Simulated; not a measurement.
# Ag started in the widest void in diamond Si, 65 atoms, charge +1, part 4 of 4

unnamed code, PAW.

## (5) HSE06 single point

The input, in.yaml:

```yaml
crystal:
  lattice:
    - [10.865579, 0.000000, 0.000000]
    - [0.000000, 10.865579, 0.000000]
    - [0.000000, 0.000000, 10.865579]
  atoms:
    - { symbol: Si, position: [0.002671, 0.002851, 0.002607] }
    - { symbol: Si, position: [0.995358, 0.995537, 0.496121] }
    - { symbol: Si, position: [0.995358, 0.496363, 0.995294] }
    - { symbol: Si, position: [0.997202, 0.508467, 0.508225] }
    - { symbol: Si, position: [0.496184, 0.995536, 0.995293] }
    - { symbol: Si, position: [0.508290, 0.997380, 0.508227] }
    - { symbol: Si, position: [0.508291, 0.508470, 0.997136] }
    - { symbol: Si, position: [0.496090, 0.496270, 0.496028] }
    - { symbol: Si, position: [0.128349, 0.128530, 0.128286] }
    - { symbol: Si, position: [0.116151, 0.116333, 0.627172] }
    - { symbol: Si, position: [0.116150, 0.627417, 0.116088] }
    - { symbol: Si, position: [0.128255, 0.629263, 0.629018] }
    - { symbol: Si, position: [0.627236, 0.116331, 0.116086] }
    - { symbol: Si, position: [0.629081, 0.128437, 0.629018] }
    - { symbol: Si, position: [0.629082, 0.629262, 0.128193] }
    - { symbol: Si, position: [0.621770, 0.621951, 0.621706] }
    - { symbol: Si, position: [0.250628, 0.250809, 0.997454] }
    - { symbol: Si, position: [0.243189, 0.243377, 0.513943] }
    - { symbol: Si, position: [0.248757, 0.749787, 0.998245] }
    - { symbol: Si, position: [0.250747, 0.751688, 0.499976] }
    - { symbol: Si, position: [0.749607, 0.248937, 0.998245] }
    - { symbol: Si, position: [0.751509, 0.250926, 0.499975] }
    - { symbol: Si, position: [0.751467, 0.751647, 0.999360] }
    - { symbol: Si, position: [0.747949, 0.748130, 0.499914] }
    - { symbol: Si, position: [0.381250, 0.381436, 0.110361] }
    - { symbol: Si, position: [0.373811, 0.373990, 0.626855] }
    - { symbol: Si, position: [0.373698, 0.873113, 0.124342] }
    - { symbol: Si, position: [0.375682, 0.875017, 0.626073] }
    - { symbol: Si, position: [0.872933, 0.373878, 0.124341] }
    - { symbol: Si, position: [0.874838, 0.375861, 0.626072] }
    - { symbol: Si, position: [0.876493, 0.876671, 0.124400] }
    - { symbol: Si, position: [0.872973, 0.873153, 0.624957] }
    - { symbol: Si, position: [0.250628, 0.997700, 0.250566] }
    - { symbol: Si, position: [0.248758, 0.998489, 0.749541] }
    - { symbol: Si, position: [0.243190, 0.514193, 0.243133] }
    - { symbol: Si, position: [0.250746, 0.500220, 0.751443] }
    - { symbol: Si, position: [0.749607, 0.998489, 0.248691] }
    - { symbol: Si, position: [0.751466, 0.999603, 0.751403] }
    - { symbol: Si, position: [0.751510, 0.500219, 0.250682] }
    - { symbol: Si, position: [0.747949, 0.500159, 0.747884] }
    - { symbol: Si, position: [0.381245, 0.110609, 0.381197] }
    - { symbol: Si, position: [0.373698, 0.124584, 0.872869] }
    - { symbol: Si, position: [0.373812, 0.627099, 0.373748] }
    - { symbol: Si, position: [0.375680, 0.626316, 0.874775] }
    - { symbol: Si, position: [0.872932, 0.124584, 0.373636] }
    - { symbol: Si, position: [0.876492, 0.124642, 0.876428] }
    - { symbol: Si, position: [0.874837, 0.626315, 0.375618] }
    - { symbol: Si, position: [0.872972, 0.625200, 0.872911] }
    - { symbol: Si, position: [0.997520, 0.250809, 0.250567] }
    - { symbol: Si, position: [0.998308, 0.248938, 0.749542] }
    - { symbol: Si, position: [0.998308, 0.749785, 0.248695] }
    - { symbol: Si, position: [0.999421, 0.751647, 0.751404] }
    - { symbol: Si, position: [0.514018, 0.243369, 0.243135] }
    - { symbol: Si, position: [0.500038, 0.250925, 0.751445] }
    - { symbol: Si, position: [0.500038, 0.751689, 0.250682] }
    - { symbol: Si, position: [0.499977, 0.748128, 0.747886] }
    - { symbol: Si, position: [0.110436, 0.381430, 0.381188] }
    - { symbol: Si, position: [0.124405, 0.373879, 0.872866] }
    - { symbol: Si, position: [0.124405, 0.873110, 0.373635] }
    - { symbol: Si, position: [0.124463, 0.876673, 0.876427] }
    - { symbol: Si, position: [0.626921, 0.373993, 0.373749] }
    - { symbol: Si, position: [0.626137, 0.375861, 0.874772] }
    - { symbol: Si, position: [0.626137, 0.875019, 0.375615] }
    - { symbol: Si, position: [0.625021, 0.873152, 0.872908] }
    - { symbol: Ag, position: [0.312225, 0.312388, 0.312131] }
  symmetry: { detect: false }
kpoints:
  mp_grid: { grid: [1, 1, 1], shift: [0.25, 0.25, 0.25] }
hamiltonian:
  xc: hse06
total_charge: 1
scf:
  occupations: { method: fermi_dirac, width: 0.01 }
output:
  forces: true
  eigenvalues: true
  populations: true
  charged_corrections: { epsilon: 11.7 }
  eigenstates: { kpoints: [[0.25, 0.25, 0.25]], e_range: [-6.0, 6.0], localisation: true }
```

Command:

```
> dft run in.yaml --threads 2 --pin off --max-ram 61750MiB --runs-dir r --events-out ev --progress --plain --backend cuda --devices 0, --max-vram 37GiB
```

Output:

```text
Pseudopotentials: kind: paw
Functional definition: HSE06
  parameter a = 0.25
  parameter omega = 0.11/bohr
  exchange = pbe_x - a*pbe_x_sr(omega) + a*exact_x_sr(omega)
  correlation = pbe_c
Crystal: 65 atoms, lattice volume = 1282.799 Å³
Basis set: ecut = 420 eV, 25173 PW (Γ), exchange–correlation on 150×150×150 points (8 copies of the dense FFT grid, shifted against one another)
Bands: 202, of which v1, the nominal top of the filled ones, is band 137 counted from 1 (136 counted from 0)
Symmetry: 1 space group operations
k-points: 1
Non-local potential: Si, projectors of the file, l = 0: 2, l = 1: 2, l = 2: 2
Non-local potential: Ag, projectors of the file, l = 0: 3, l = 1: 2, l = 2: 2, l = 3: 1
PAW form: soft (Blöchl's): semilocal exchange-correlation on the pseudo side does not see the compensation charge
PAW frozen core: Si, regenerated for the run's functional, and the local potential with it (the file was generated under x = pbe(κ = 0.804, μ = 0.2195149727645171), c = pbe(β = 0.06672455060314922))
PAW frozen core: Ag, regenerated for the run's functional, and the local potential with it (the file was generated under x = pbe(κ = 0.804, μ = 0.2195149727645171), c = pbe(β = 0.06672455060314922))
PAW one-centre angular grid: Si, 110 points (default); XC on 64 Gauss nodes
PAW one-centre angular grid: Ag, 590 points (default); XC on 96 Gauss nodes
Initial density: superposition of atomic densities (neutral atoms scaled as one to the charged cell's electrons: chi_scale 0, normalization atom), corrected by the library's trained network
Initial wavefunctions: pseudopotential atomic-orbital guess
Functional: x = pbe(κ = 0.804, μ = 0.2195149727645171), c = pbe(β = 0.06672455060314922), warm-up for x = pbe(κ = 0.804, μ = 0.2195149727645171) + 0.25 (exact − pbe) at short range (hse, ω = 0.20786987370883472 Å⁻¹), c = pbe(β = 0.06672455060314922); HSE06 as pw.x's `hse` composes it (authors' and Libxc's form: `xc: wpbeh`)
SCF iter   1: F=—  HF=-48286.031643 eV  |F-HF|=—  |Δ(HF+E_count)|=         —  Δρ=5.51e-3  dr2=8.24e-1  ethr=1.77e-3  ⟨swp⟩=16.0  Hψ=1186  notcnv=0
preconditioner: auto → none  [insulator: Δε(μ)=0.920 eV  Ē_g=7.939 eV  σ=0.010 eV  W_gap=1.00  n_scr=202 (ndim 8)  ℏωp=16.9 eV  f_vac=0.000  D(μ)=0.00/eV (n_scr^D=0)]
SCF iter   2: F=—  HF=-48285.915114 eV  |F-HF|=—  |Δ(HF+E_count)|=   1.17e-1  Δρ=2.25e-3  dr2=1.32e-1  ethr=3.01e-4  ⟨swp⟩=7.0  Hψ=565  notcnv=0
iter 3 solved again at ethr=3.34e-6 eV; its pass at ethr=4.80e-5 eV (dr2=9.16e-3 eV) is discarded
SCF iter   3: F=—  HF=-48285.894594 eV  |F-HF|=—  |Δ(HF+E_count)|=   2.05e-2  Δρ=9.09e-4  dr2=9.29e-3  ethr=3.34e-6  ⟨swp⟩=10.0  Hψ=1004  notcnv=0  defer=1
SCF iter   4: F=—  HF=-48285.895141 eV  |F-HF|=—  |Δ(HF+E_count)|=   5.47e-4  Δρ=2.92e-4  dr2=2.46e-3  ethr=3.34e-6  ⟨swp⟩=8.0  Hψ=502  notcnv=0  defer=1
SCF iter   5: F=-48285.894687 eV  HF=-48285.894686 eV  |F-HF|=1.38e-6  |Δ(HF+E_count)|=   4.55e-4  Δρ=4.58e-5  dr2=3.38e-5  ethr=8.99e-7  ⟨swp⟩=5.0  Hψ=390  notcnv=0  defer=1
SCF 1 stopped early in 5 iterations: F = -48285.894687 eV  dr2 = 3.38e-5
Initial density: handed on by an earlier stage of this run
Initial wavefunctions: those handed on with the density
Functional: x = pbe(κ = 0.804, μ = 0.2195149727645171) + 0.25 (exact − pbe) at short range (hse, ω = 0.20786987370883472 Å⁻¹), c = pbe(β = 0.06672455060314922); HSE06 as pw.x's `hse` composes it (authors' and Libxc's form: `xc: wpbeh`)
Exchange kernel: α = 0.2500, screened, ω = 0.2079 Å⁻¹, Wigner–Seitz truncation, v(0) = 943.1428 eV·Å³, q-mesh 1×1×1, nearest image of the exchange supercell L = 10.87 Å, pair-density grid 50×50×50, without the augmentation charges, whose exchange is taken in its separable form (sized by the pseudopotential files, 75×75×75 at the most)
Frozen-core exchange: fock
SCF iter   1: F=—  HF=-48320.494108 eV  |F-HF|=—  |Δ(HF+E_count)|=         —  Δρ=3.52e-3  dr2=1.58e-1  ethr=1.23e-7  ⟨swp⟩=14.0  Hψ=1329  notcnv=0
preconditioner: auto → none  [insulator: Δε(μ)=1.518 eV  Ē_g=9.180 eV  σ=0.010 eV  W_gap=1.00  n_scr=202 (ndim 8)  ℏωp=16.9 eV  f_vac=0.000  D(μ)=0.00/eV (n_scr^D=0)]
SCF iter   2: F=—  HF=-48320.445169 eV  |F-HF|=—  |Δ(HF+E_count)|=   4.89e-2  Δρ=1.60e-3  dr2=4.92e-2  ethr=1.23e-7  ⟨swp⟩=5.0  Hψ=876  notcnv=0
SCF iter   3: F=—  HF=-48320.442057 eV  |F-HF|=—  |Δ(HF+E_count)|=   3.11e-3  Δρ=8.08e-4  dr2=6.19e-2  ethr=1.23e-7  ⟨swp⟩=6.0  Hψ=872  notcnv=0
SCF iter   4: F=—  HF=-48320.433275 eV  |F-HF|=—  |Δ(HF+E_count)|=   8.78e-3  Δρ=2.39e-4  dr2=1.41e-2  ethr=1.23e-7  ⟨swp⟩=5.0  Hψ=833  notcnv=0
SCF iter   5: F=—  HF=-48320.539457 eV  |F-HF|=—  |Δ(HF+E_count)|=   1.06e-1  Δρ=5.96e-4  dr2=3.68e-3  ethr=1.23e-7  ⟨swp⟩=6.0  Hψ=909  notcnv=0
SCF iter   6: F=—  HF=-48320.538419 eV  |F-HF|=—  |Δ(HF+E_count)|=   1.04e-3  Δρ=2.04e-4  dr2=7.49e-4  ethr=1.23e-7  ⟨swp⟩=4.0  Hψ=476  notcnv=0
SCF iter   7: F=—  HF=-48320.538220 eV  |F-HF|=—  |Δ(HF+E_count)|=   1.98e-4  Δρ=3.20e-5  dr2=4.91e-4  ethr=1.23e-7  ⟨swp⟩=3.0  Hψ=418  notcnv=0
SCF iter   8: F=—  HF=-48320.541497 eV  |F-HF|=—  |Δ(HF+E_count)|=   3.28e-3  Δρ=1.14e-4  dr2=2.10e-4  ethr=2.04e-8  ⟨swp⟩=6.0  Hψ=659  notcnv=0
SCF iter   9: F=-48320.541434 eV  HF=-48320.541439 eV  |F-HF|=4.87e-6  |Δ(HF+E_count)|=   5.88e-5  Δρ=2.33e-5  dr2=2.00e-5  ethr=2.04e-8  ⟨swp⟩=3.0  Hψ=483  notcnv=0
SCF 2 stopped early in 9 iterations: F = -48320.541434 eV  dr2 = 2.00e-5
  Residual-converged pass: ⟨swp⟩=4.0  Hψ=553  notcnv=0  max |occ|·‖R‖ = 5.2e-6 eV (tolerance 6.7e-6 eV)  dr2=2.03e-5  dr2_onsite=3.30e-7  max |Δocc| = 0.0e0
hybrid outer 1: dexx = +1.254e-1 eV, tail = 7.43e-5 eV
SCF iter   1: F=—  HF=-48320.540028 eV  |F-HF|=—  |Δ(HF+E_count)|=         —  Δρ=1.87e-5  dr2=1.25e-5  ethr=1.36e-7  ⟨swp⟩=9.0  Hψ=556  notcnv=0
preconditioner: auto → none  [insulator: Δε(μ)=1.560 eV  Ē_g=9.185 eV  σ=0.010 eV  W_gap=1.00  n_scr=202 (ndim 8)  ℏωp=16.9 eV  f_vac=0.000  D(μ)=0.00/eV (n_scr^D=0)]
SCF iter   2: F=—  HF=-48320.540027 eV  |F-HF|=—  |Δ(HF+E_count)|=   1.04e-6  Δρ=7.18e-6  dr2=8.64e-6  ethr=4.12e-9  ⟨swp⟩=4.0  Hψ=394  notcnv=0
SCF iter   3: F=—  HF=-48320.540025 eV  |F-HF|=—  |Δ(HF+E_count)|=   1.33e-6  Δρ=3.68e-6  dr2=3.98e-7  ethr=2.70e-9  ⟨swp⟩=3.0  Hψ=355  notcnv=0
SCF iter   4: F=—  HF=-48320.540027 eV  |F-HF|=—  |Δ(HF+E_count)|=   2.13e-6  Δρ=3.56e-6  dr2=2.43e-7  ethr=2.94e-11  ⟨swp⟩=7.0  Hψ=817  notcnv=0  defer=1
SCF iter   5: F=—  HF=-48320.540027 eV  |F-HF|=—  |Δ(HF+E_count)|=   5.91e-8  Δρ=8.42e-7  dr2=2.12e-8  ethr=2.94e-11  ⟨swp⟩=5.0  Hψ=427  notcnv=0
SCF iter   6: F=-48320.540027 eV  HF=-48320.540027 eV  |F-HF|=1.32e-8  |Δ(HF+E_count)|=   8.51e-8  Δρ=7.88e-7  dr2=1.70e-8  ethr=1.14e-11 (applied; sched 3.27e-12)  ⟨swp⟩=7.0  Hψ=557  notcnv=0  defer=1
SCF 3 converged in 6 iterations: F = -48320.540027 eV  dr2 = 1.70e-8
  Residual-converged pass: ⟨swp⟩=2.0  Hψ=337  notcnv=0  max |occ|·‖R‖ = 2.5e-6 eV (tolerance 2.5e-6 eV)  dr2=1.70e-8  dr2_onsite=3.39e-10  max |Δocc| = 0.0e0
[... from here the SCF cycle lines were not kept, up to the last twenty ...]
hybrid outer 2: dexx = +2.747e-6 eV, tail = 3.99e-8 eV, Δε = 1.55e-3 eV (about 5.44e-5 eV left of the loop's levels), ΔF = 2.36e-3 eV/Å (tail 1.05e-3)
SCF iter   1: F=—  HF=-48320.540028 eV  |F-HF|=—  |Δ(HF+E_count)|=         —  Δρ=9.91e-7  dr2=2.63e-8  ethr=7.28e-11  ⟨swp⟩=12.0  Hψ=608  notcnv=0
SCF iter   2: F=—  HF=-48320.540028 eV  |F-HF|=—  |Δ(HF+E_count)|=   4.31e-9  Δρ=2.41e-7  dr2=8.91e-9  ethr=9.34e-12  ⟨swp⟩=3.0  Hψ=375  notcnv=0
SCF iter   3: F=-48320.540028 eV  HF=-48320.540028 eV  |F-HF|=1.24e-10  |Δ(HF+E_count)|=   1.50e-9  Δρ=1.18e-7  dr2=2.84e-10  ethr=6.96e-12 (applied; sched 3.00e-12)  ⟨swp⟩=3.0  Hψ=340  notcnv=0
SCF 4 converged in 3 iterations: F = -48320.540028 eV  dr2 = 2.84e-10
  Residual-converged pass: ⟨swp⟩=3.0  Hψ=387  notcnv=0  max |occ|·‖R‖ = 1.2e-6 eV (tolerance 1.5e-6 eV)  dr2=2.49e-10  dr2_onsite=1.96e-11  max |Δocc| = 0.0e0
hybrid outer 3: dexx = +5.305e-10 eV, tail = 6.13e-10 eV, Δε = 9.75e-5 eV (about 1.82e-5 eV left of the loop's levels), ΔF = 6.68e-5 eV/Å (tail 1.39e-4)
NSCF: frozen V_eff on 1 k-points
hybrid SCF converged: 3 outer / 18 inner (+5 warm-up), last move |dexx| = 5.30e-10 eV, tail = 6.13e-10 eV
Stability not checked: this state was not tested for a lower state beside it, because the functional holds exact exchange (a hybrid, or Hartree-Fock), whose exchange loop this test does not read (fock_operator; see scf.lower_state_search)
Free energy (F): -48320.540028 eV
Harris-Foulkes:  -48320.540028 eV  (|F-HF|=1.24e-10)
Internal energy: -48320.540028 eV  (E = F + TS)
E sigma→0 (E₀):  -48320.540028 eV
Fermi energy:    6.733651 eV
--- Per-component energies (eV) ---
  E_band       = -378.631496
  E_kinetic    = 3118.134528
  E_local      = -7089.003332  (includes V_loc(G=0)·N_el)
  E_nonlocal   = 1699.725463
  E_hartree    = 2977.826254
  E_xc         = -3024.910589
  E_vxc        = -2627.266321  (∫ρ·V_xc dr)
  E_exx        = -436.565415  (= α·E_x^exact, valence–valence)
  E_paw        = -37000.240302  (= ΣΔE_a)
  E_vpaw       = -562.744206  (= ΣTr[D̂ρ^β])
  E_aug_tail   = 0.000706  (compensation charges beyond the density's cutoff)
  E_ewald      = -8561.145046
  E_core_change = -4.362291  (= ΣΔE_core)
  E_smearing   = -0.000000  (= −TS)
  E_closure    = -0.000004  (closes the sum)
  E_deformation_potential = 12.854090  (in the stress; not in F)
  Σ components = -48320.540028   (vs F -48320.540028, Δ=0.00e0)
--- Forces (eV/Å), atoms counted from 1 ---
  atom   1  Si    -0.00470969    -0.00482286    -0.00469317
  atom   2  Si     0.00546692     0.00536678     0.01210149
  atom   3  Si     0.00545275     0.01221945     0.00534863
  atom   4  Si    -0.00906537    -0.03740199    -0.03760400
  atom   5  Si     0.01215473     0.00546748     0.00545768
  atom   6  Si    -0.03751566    -0.00918663    -0.03760386
  atom   7  Si    -0.03744074    -0.03742113    -0.00924110
  atom   8  Si     0.01625548     0.01618918     0.01606756
  atom   9  Si    -0.01607356    -0.01604874    -0.01609298
  atom  10  Si     0.03778959     0.03770224     0.00922312
  atom  11  Si     0.03778563     0.00922366     0.03770109
  atom  12  Si    -0.01204034    -0.00550586    -0.00543945
  atom  13  Si     0.00932225     0.03760994     0.03770921
  atom  14  Si    -0.00531781    -0.01204899    -0.00541253
  atom  15  Si    -0.00545179    -0.00541504    -0.01198567
  atom  16  Si     0.00450765     0.00457934     0.00456760
  atom  17  Si     0.00663505     0.00669025    -0.03026595
  atom  18  Si    -0.01605036    -0.01635899     0.01551498
  atom  19  Si    -0.01403213     0.00242643    -0.00743844
  atom  20  Si    -0.00479128    -0.00898607    -0.00198356
  atom  21  Si     0.00231332    -0.01387647    -0.00762528
  atom  22  Si    -0.00905776    -0.00474156    -0.00182816
  atom  23  Si     0.00326210     0.00333986     0.00144885
  atom  24  Si     0.00118358     0.00122529    -0.02665621
  atom  25  Si     0.01608254     0.01571552    -0.01568190
  atom  26  Si    -0.00638868    -0.00620667     0.03075396
  atom  27  Si     0.00451606     0.00892836     0.00175344
  atom  28  Si     0.01416587    -0.00259208     0.00751261
  atom  29  Si     0.00894637     0.00448792     0.00192602
  atom  30  Si    -0.00264937     0.01417455     0.00753721
  atom  31  Si    -0.00111167    -0.00108401     0.02639044
  atom  32  Si    -0.00325254    -0.00311046    -0.00164474
  atom  33  Si     0.00664412    -0.03038106     0.00670449
  atom  34  Si    -0.01401274    -0.00743844     0.00240477
  atom  35  Si    -0.01618370     0.01544316    -0.01658429
  atom  36  Si    -0.00473297    -0.00199057    -0.00895199
  atom  37  Si     0.00242816    -0.00743828    -0.01383503
  atom  38  Si     0.00336902     0.00148613     0.00321930
  atom  39  Si    -0.00917056    -0.00196601    -0.00482206
  atom  40  Si     0.00130959    -0.02662756     0.00126821
  atom  41  Si     0.01617043    -0.01568477     0.01557655
  atom  42  Si     0.00457292     0.00180041     0.00888864
  atom  43  Si    -0.00628370     0.03081650    -0.00617790
  atom  44  Si     0.01427731     0.00748351    -0.00265204
  atom  45  Si     0.00896421     0.00179805     0.00436965
  atom  46  Si    -0.00115596     0.02659671    -0.00114514
  atom  47  Si    -0.00245523     0.00752703     0.01426236
  atom  48  Si    -0.00309675    -0.00169503    -0.00326541
  atom  49  Si    -0.03031348     0.00663033     0.00659245
  atom  50  Si    -0.00755024    -0.01406502     0.00248620
  atom  51  Si    -0.00755048     0.00243020    -0.01399302
  atom  52  Si     0.00157279     0.00325840     0.00335525
  atom  53  Si     0.01551847    -0.01628678    -0.01666096
  atom  54  Si    -0.00195645    -0.00470574    -0.00898819
  atom  55  Si    -0.00184719    -0.00908241    -0.00472363
  atom  56  Si    -0.02654242     0.00121460     0.00124383
  atom  57  Si    -0.01567177     0.01597506     0.01579165
  atom  58  Si     0.00179343     0.00453816     0.00904437
  atom  59  Si     0.00180660     0.00912313     0.00455098
  atom  60  Si     0.02648917    -0.00121969    -0.00110612
  atom  61  Si     0.03084969    -0.00628358    -0.00625970
  atom  62  Si     0.00749550     0.01414410    -0.00246378
  atom  63  Si     0.00742046    -0.00263016     0.01431273
  atom  64  Si    -0.00171354    -0.00317689    -0.00302991
  atom  65  Ag    -0.00132899    -0.00014813     0.00074928
  max |Σ_I F_I| component: 2.16e-5 eV/Å
--- Charged-cell corrections in eV (Makov–Payne, q = +1.000 e, ε = 11.700) ---
  F (periodic)     = -48320.540028  (uncorrected; the corrections below are reported, never added to it)
  E_corr1          = +0.160690  (monopole, q²α_M/2εL)
  F Makov-Payne    = -48320.379338  (F + E_corr1; no measured alignment; for a localised charge, not one spread in a band: unchecked)
--- Band table (eV) ---
  k-point 0: bands = [... 125 lower levels ..., "4.7387", "4.7511", "4.8210", "4.8783", "4.8783", "5.0341", "5.0341", "5.3136", "5.3557", "5.3558", "5.9501", "5.9501", "7.5103", "7.6952", "7.6953", "8.0377", "8.0787", "8.0787", "8.4230", "8.4816", "8.5899", "8.6321", "8.6321", "8.7384", ... 53 higher levels ...]
--- Löwdin populations: 65 sites ---
  site symbol       q [e]
     0     Si      3.9455
     1     Si      3.9445
     2     Si      3.9445
     3     Si      3.9261
     4     Si      3.9445
     5     Si      3.9261
     6     Si      3.9261
     7     Si      3.9709
     8     Si      3.9710
     9     Si      3.9261
    10     Si      3.9261
    11     Si      3.9445
    12     Si      3.9261
    13     Si      3.9445
    14     Si      3.9445
    15     Si      3.9455
    16     Si      3.9554
    17     Si      4.0378
    18     Si      3.9511
    19     Si      3.9492
    20     Si      3.9511
    21     Si      3.9492
    22     Si      3.9502
    23     Si      3.9505
    24     Si      4.0378
    25     Si      3.9554
    26     Si      3.9492
    27     Si      3.9511
    28     Si      3.9492
    29     Si      3.9511
    30     Si      3.9505
    31     Si      3.9502
    32     Si      3.9554
    33     Si      3.9511
    34     Si      4.0378
    35     Si      3.9492
    36     Si      3.9511
    37     Si      3.9502
    38     Si      3.9492
    39     Si      3.9505
    40     Si      4.0378
    41     Si      3.9492
    42     Si      3.9554
    43     Si      3.9511
    44     Si      3.9492
    45     Si      3.9505
    46     Si      3.9511
    47     Si      3.9502
    48     Si      3.9554
    49     Si      3.9511
    50     Si      3.9511
    51     Si      3.9502
    52     Si      4.0378
    53     Si      3.9492
    54     Si      3.9492
    55     Si      3.9505
    56     Si      4.0378
    57     Si      3.9492
    58     Si      3.9492
    59     Si      3.9505
    60     Si      3.9554
    61     Si      3.9511
    62     Si      3.9511
    63     Si      3.9502
    64     Ag     18.2154
  spilling = 0.009348 (of n_electrons = 274.000000)
```

It took 78 s on 1 × NVIDIA H100 80GB HBM3 with 2 threads of AMD EPYC 7R13, shared host; peak host memory 2.9 GiB.

Top filled level 5.950 eV, lowest empty level 7.510 eV: 1.56 eV apart at the single k point (¼, ¼, ¼).

The states next to the gap (eigenstates.tsv), from the top filled level:

```
level (eV)  spin  filling  atoms sharing it  main element  its share  largest atom
      0.00  both     2.00              55.3            Si       0.98             –
      0.00  both     2.00              55.3            Si       0.98             –
      1.56  both     0.00              59.0            Si       0.95             –
      1.75  both     0.00              64.1            Si       0.99             –
      1.75  both     0.00              64.1            Si       0.99             –
      2.09  both     0.00              63.2            Si       0.97             –
      2.13  both     0.00              63.2            Si       0.99             –
      2.13  both     0.00              63.2            Si       0.99             –
```

## (6) Outcome

The summary covers parts 1 to 4.

| level | time | top filled to lowest empty (eV) |
| --- | --- | --- |
| PBEsol, relaxation | 19 s (GPU) | 0.92 |
| HSE06 | 68 s (GPU) | 1.67 |
| HSE06, at the band's top | 78 s (GPU) | 1.56 |

| quantity | value |
| --- | --- |
| relaxation | 4 recorded steps, 1.23 eV gained |
| largest shift | 0.16 Å (Si8) |
| barrier forwards, backwards | 0.50, 0.50 eV |
| jump | Ag by 2.45 Å |
| band iterations | 4 |
| top less start by HSE06 | 0.53 eV |

**In words.** The relaxation lowers the energy by 1.23 eV; the largest shift is 0.16 Å (Si8). The PBEsol barrier is 0.50 eV forwards and 0.50 eV back, about 19 times kT at 300 K, without charge corrections. The cell's size and k points aren't converged for it. The top is a first-order saddle. On the same two geometries HSE06 gives 0.53 eV. At the same k points, PBEsol gives a spacing 0.74 eV smaller than the 1.67 eV of HSE06. In a defect cell this spacing can involve defect levels, so it need not be the gap.
